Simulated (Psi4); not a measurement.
# BrF (bromine fluoride): B3LYP/cc-pVTZ (sweep point 9)

Aim: the energy change on altering one bond length of BrF (bromine fluoride) at B3LYP/cc-pVTZ (sweep point 9), from 2 runs. 

Program for the calculation: Psi4 1.11.

### Step 1. Starting point

BrF: 2 atoms, total charge 0, spin state singlet. SMILES: `FBr`. Geometry: relaxed at PBE0-D4/def2-TZVP.

Bond lengths: F1–Br2 1.754 Å.

### Step 2. The energy at B3LYP/cc-pVTZ (sweep point 9)

input.in reads:

```
memory 1600 mb

molecule system {
  0 1
  F      0.000000     0.000000     0.023210
  Br     0.000000     0.000000     1.776730
  units angstrom
  symmetry c1
}

set basis cc-pVTZ
set puream true
set scf_type pk
set dft_radial_points 99
set dft_spherical_points 590

energy_value = energy('b3lyp')
```

Started as:

```sh
$ psi4 input.in input.out -n 1
```

input.out:

```text
[...]
  Running in c1 symmetry.
[...]
  Nuclear repulsion =   95.060690132447888
[...]
  Multiplicity = 1
[...]
  Nalpha       = 22
  Nbeta        = 22
[...]
    Number of basis functions: 73
[...]
   @RKS iter   1: -2673.84012358576319   -1.40469e+00   1.50324e-02 DIIS/ADIIS
[...]
   @RKS iter   8: -2674.04755151286190   -4.50018e-09   1.24775e-07 DIIS
[...]
    Orbital Energies [Eh]
    ---------------------
    Doubly Occupied:
       1A   -482.933661     2A    -62.579830     3A    -56.398369
       4A    -56.391417     5A    -56.391417     6A    -24.715275
       7A     -8.768016     8A     -6.603963     9A     -6.581438
      10A     -6.581438    11A     -2.717631    12A     -2.711288
      13A     -2.711288    14A     -2.693400    15A     -2.693400
      16A     -1.214863    17A     -0.798304    18A     -0.512119
      19A     -0.467577    20A     -0.467577    21A     -0.313534
      22A     -0.313534
[...]
  @RKS Final Energy: -2674.04755151286190
   => Energetics <=
    Nuclear Repulsion Energy =             95.0606901324478883
    One-Electron Energy =               -3909.5494909037834077
    Two-Electron Energy =                1222.3023270014812169
    DFT Exchange-Correlation Energy =     -81.8610777430075416
    Empirical Dispersion Energy =           0.0000000000000000
    VV10 Nonlocal Energy =                  0.0000000000000000
    Total Energy =                      -2674.0475515128619008
[...]
 Multipole Moments:
 ------------------------------------------------------------------------------------
     Multipole            Electronic (a.u.)      Nuclear  (a.u.)        Total (a.u.)
 ------------------------------------------------------------------------------------
 L = 1.  Multiply by 2.5417464519 to convert [e a0] to [Debye]
 Dipole X            :          0.0000000            0.0000000            0.0000000
 Dipole Y            :          0.0000000            0.0000000            0.0000000
 Dipole Z            :          2.0754173           -1.5337389            0.5416784
 Magnitude           :                                                    0.5416784
[...]
```

Run time: 24 s. Hardware: 1 thread of Intel Xeon at 2.70GHz, shared host; peak memory 1.3 GiB.

### Step 3. The distorted shape

job.inp reads:

```
memory 1.6 GB

molecule {
  F      0.000000     0.000000    -0.853570
  Br     0.000000     0.000000     1.776730
  symmetry c1
}

set reference rks
set puream true
set scf_type pk
set dft_radial_points 99
set dft_spherical_points 590

energy_value, wavefunction = energy("b3lyp/cc-pVTZ", return_wfn=True)
```

Started as:

```sh
$ psi4 -n 1 job.inp job.out
```

job.out:

```text
[...]
  Running in c1 symmetry.
[...]
  Nuclear repulsion =   63.373311546610658
[...]
  Multiplicity = 1
[...]
  Nalpha       = 22
  Nbeta        = 22
[...]
    Number of basis functions: 73
[...]
   @RKS iter   1: -2673.67386587168085   -1.58399e+00   1.54306e-02 DIIS/ADIIS
[...]
   @RKS iter  10: -2673.94932139593493   -1.57834e-08   6.39956e-07 DIIS
[...]
    Orbital Energies [Eh]
    ---------------------
    Doubly Occupied:
       1A   -482.964499     2A    -62.610041     3A    -56.429039
       4A    -56.421570     5A    -56.421570     6A    -24.694221
       7A     -8.796049     8A     -6.632547     9A     -6.609163
      10A     -6.609163    11A     -2.745482    12A     -2.739424
      13A     -2.739424    14A     -2.720983    15A     -2.720983
      16A     -1.121411    17A     -0.824118    18A     -0.413150
      19A     -0.395674    20A     -0.395674    21A     -0.357416
      22A     -0.357416
[...]
  @RKS Final Energy: -2673.94932139593493
   => Energetics <=
    Nuclear Repulsion Energy =             63.3733115466106582
    One-Electron Energy =               -3845.7393495625733522
    Two-Electron Energy =                1190.1537204375267720
    DFT Exchange-Correlation Energy =     -81.7370038174993283
    Empirical Dispersion Energy =           0.0000000000000000
    VV10 Nonlocal Energy =                  0.0000000000000000
    Total Energy =                      -2673.9493213959353852
[...]
 Multipole Moments:
 ------------------------------------------------------------------------------------
     Multipole            Electronic (a.u.)      Nuclear  (a.u.)        Total (a.u.)
 ------------------------------------------------------------------------------------
 L = 1.  Multiply by 2.5417464519 to convert [e a0] to [Debye]
 Dipole X            :         -0.0000000            0.0000000           -0.0000000
 Dipole Y            :         -0.0000000            0.0000000           -0.0000000
 Dipole Z            :          3.4450499           -2.3006258            1.1444241
 Magnitude           :                                                    1.1444241
[...]
```

Run time: 26 s. Hardware: 1 thread of Intel Xeon at 2.70GHz, shared host; peak memory 1.3 GiB.

### Step 4. What came out

Level: B3LYP/cc-pVTZ (sweep point 9).

```
                                                          quantity           value
                                         first shape: total energy  -2674.04755 Eh
                                        first shape: dipole moment          1.38 D
                                          first shape: HOMO energy        -8.53 eV
                                          first shape: LUMO energy        -3.56 eV
                                        first shape: HOMO–LUMO gap         4.97 eV
                                     distorted shape: total energy  -2673.94932 Eh
                                    distorted shape: dipole moment          2.91 D
                                      distorted shape: HOMO energy        -9.73 eV
                                      distorted shape: LUMO energy        -7.84 eV
                                    distorted shape: HOMO–LUMO gap         1.89 eV
energy change with the F1–Br2 bond stretched from 1.754 to 2.630 Å        2.673 eV
```

One bond (distorted shape) is far stretched, which a spin-restricted single reference describes badly; a broken-symmetry solution may lie lower. With the F1–Br2 bond stretched from 1.754 to 2.630 Å the energy rises by 2.67 eV (258 kJ/mol). The first shape isn't relaxed at this level, so the change isn't measured from a minimum. A restricted reference can't describe the breaking bond well at this length.
